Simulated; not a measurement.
# LiSc: one candidate structure, part 3 of 3

Where does LiSc go from the start given, cinnabar type (P3_221, No. 154)?

DFT PBE, scalar-relativistic, plane waves, PAW.

## 4. Rough relaxation on the coarse mesh (candidate A)

Contents of input.yaml:

```yaml
crystal:
  lattice:
    - [3.4856060097, 0.0, 0.0]
    - [0.0, 3.4856060097, 0.0]
    - [0.0, 0.0, 3.4856060097]
  atoms:
    - { symbol: Li, position: [0.0, 0.0, 0.0] }
    - { symbol: Sc, position: [0.5, 0.5, 0.5] }
basis:
  ecutwfc: 420
kpoints:
  mp_grid: { grid: [6, 6, 6] }
hamiltonian:
  xc: pbe
scf:
  occupations: { method: gaussian, width: 0.1 }
  lower_state_search: "off"
output:
  forces: true
  stress: true
  eigenvalues: true
relax:
  adjacent_minimum: "off"
  f_tol: 0.04
  max_steps: 70
  cell: { stress_tol: 0.4 }
```

The run is started by

```console
$ dft run input.yaml --threads 1 --pin off --max-ram 2560MiB --backend cpu --events-out ev --progress --plain --runs-dir out
```

The log of the run, cut to the lines that bear on the results:

```text
Warning: RAYON_NUM_THREADS=1 ignored (pool sized by the plan → 1); use --threads N
[...]
Pseudopotentials: kind: paw
Pseudopotential: Li, paw, valence charge 3, recommended cutoff 420 eV (normal), Li.paw
Pseudopotential: Sc, paw, valence charge 11, recommended cutoff 420 eV (normal), Sc.paw
Functional definition: PBE
[...]
Crystal: 2 atoms, lattice volume = 42.348 Å³
[...]
--- Relaxed structure (1 steps of the walk, 1 accepted, 1 SCFs on fresh bases) ---
  F+E_penalty+E_count = -2340.07447737 eV   max|allowed force component| = 1.266e-28 eV/Å   (the final SCF, on the basis selected at the relaxed cell)
  cell:  # Å, volume = 42.3482 Å³
    - [3.4856060097, 0.0, 0.0]
    - [0.0, 3.4856060097, 0.0]
    - [0.0, 0.0, 3.4856060097]
  atoms:
    - { symbol: Li, position: [0.0, 0.0, 0.0] }
    - { symbol: Sc, position: [0.5000000000000001, 0.5000000000000001, 0.5000000000000001] }
```

It took 0.97 s on 1 thread of Intel Xeon 6975P-C (Granite Rapids), shared host; peak memory 0.35 GiB.

The steps of the relaxation:

| step | energy from step 1 (eV/cell) | largest force component (eV/Å) | pressure (GPa) | volume (Å³) |
| --- | --- | --- | --- | --- |
| 1 | 0.0000 | 0.0000 | -0.02 | 42.35 |
| 2 | 0.0000 | 0.0000 | -0.02 | 42.35 |

Step 1 is the start. Step 2 repeats the geometry before it on a plane-wave basis chosen anew for that cell, so its energy need not be comparable with the rows above.

|  | before | after | change |
| --- | --- | --- | --- |
| a (Å) | 3.486 | 3.486 | 0.0 % |
| b (Å) | 3.486 | 3.486 | 0.0 % |
| c (Å) | 3.486 | 3.486 | 0.0 % |
| volume (Å³/atom) | 21.17 | 21.17 | 0.0 % |
| shortest distance (Å) | 3.019 | 3.019 | 0.0 % |
| space group (0.01 Å) | Pm-3m | Pm-3m | same |

The run keeps the 48 symmetry operations of the start, so it could not have lowered the symmetry.

## 5. The relaxation (candidate A)

input.yaml, as its differences from that of step 4:

```diff
@@ -11,3 +11,3 @@
 kpoints:
-  mp_grid: { grid: [6, 6, 6] }
+  mp_grid: { grid: [16, 16, 16] }
 hamiltonian:
@@ -16,3 +16,2 @@
   occupations: { method: gaussian, width: 0.1 }
-  lower_state_search: "off"
 output:
@@ -23,4 +22,4 @@
   adjacent_minimum: "off"
-  f_tol: 0.04
-  max_steps: 70
-  cell: { stress_tol: 0.4 }
+  f_tol: 0.01
+  max_steps: 80
+  cell: { stress_tol: 0.05 }
```

The run is started by

```console
$ dft run input.yaml --threads 1 --pin off --max-ram 2560MiB --backend cpu --events-out ev --progress --plain --runs-dir out
```

The log of the run, cut to the lines that bear on the results:

```text
Warning: RAYON_NUM_THREADS=1 ignored (pool sized by the plan → 1); use --threads N
[...]
Pseudopotentials: kind: paw
Pseudopotential: Li, paw, valence charge 3, recommended cutoff 420 eV (normal), Li.paw
Pseudopotential: Sc, paw, valence charge 11, recommended cutoff 420 eV (normal), Sc.paw
Functional definition: PBE
[...]
Crystal: 2 atoms, lattice volume = 42.348 Å³
[...]
--- Relaxed structure (1 steps of the walk, 1 accepted, 1 SCFs on fresh bases) ---
  F+E_penalty+E_count = -2340.08934527 eV   max|allowed force component| = 1.219e-28 eV/Å   (the final SCF, on the basis selected at the relaxed cell)
  cell:  # Å, volume = 42.3482 Å³
    - [3.4856060097, 0.0, 0.0]
    - [0.0, 3.4856060097, 0.0]
    - [0.0, 0.0, 3.4856060097]
  atoms:
    - { symbol: Li, position: [0.0, 0.0, 0.0] }
    - { symbol: Sc, position: [0.5000000000000001, 0.5000000000000001, 0.5000000000000001] }
```

Wall time 4.7 s (1 thread of Intel Xeon 6975P-C (Granite Rapids), shared host); peak memory 0.43 GiB.

Step by step:

| step | energy from step 1 (eV/cell) | largest force component (eV/Å) | pressure (GPa) | volume (Å³) |
| --- | --- | --- | --- | --- |
| 1 | 0.0000 | 0.0000 | 0.02 | 42.35 |
| 2 | 0.0000 | 0.0000 | 0.02 | 42.35 |

Step 1 is the start. Step 2 repeats the geometry before it on a plane-wave basis chosen anew for that cell, so its energy need not be comparable with the rows above.

|  | before | after | change |
| --- | --- | --- | --- |
| a (Å) | 3.486 | 3.486 | 0.0 % |
| b (Å) | 3.486 | 3.486 | 0.0 % |
| c (Å) | 3.486 | 3.486 | 0.0 % |
| volume (Å³/atom) | 21.17 | 21.17 | 0.0 % |
| shortest distance (Å) | 3.019 | 3.019 | 0.0 % |
| space group (0.01 Å) | Pm-3m | Pm-3m | same |

The run keeps the 48 symmetry operations of the start, so it could not have lowered the symmetry.

## 6. What came out

What follows sums up all 3 parts. Changes of volume or cell count from the first structure of part 1.

Formation energies count from the elements, computed with the same settings in runs not shown here.

Rows marked E are candidates relaxed earlier by the same steps.

| candidate | start | space group at the end | atoms | volume (Å³/atom) | energy above the lowest (meV/atom) | gap on the mesh (eV) | formation energy (eV/atom) |
| --- | --- | --- | --- | --- | --- | --- | --- |
| E1 | CuAu (L1_0) type (P4/mmm, No. 123) | Pm-3m | 2 | 21.18 | 0.0 | 0.00 | +0.207 |
| A | cinnabar type (P3_221, No. 154) | Pm-3m | 2 | 21.17 | 0.2 | 0.00 | +0.207 |

What this shows: E1 and A end within 0.2 meV/atom of each other in the same space group, most likely the same structure. The ranking holds among these candidates alone. Candidate A ended in another space group than at the start: P3_221 to Pm-3m. The lowest formation energy here, +0.21 eV/atom, is positive, so the elements lie lower than the structures tried; another structure of the compound can lie lower.
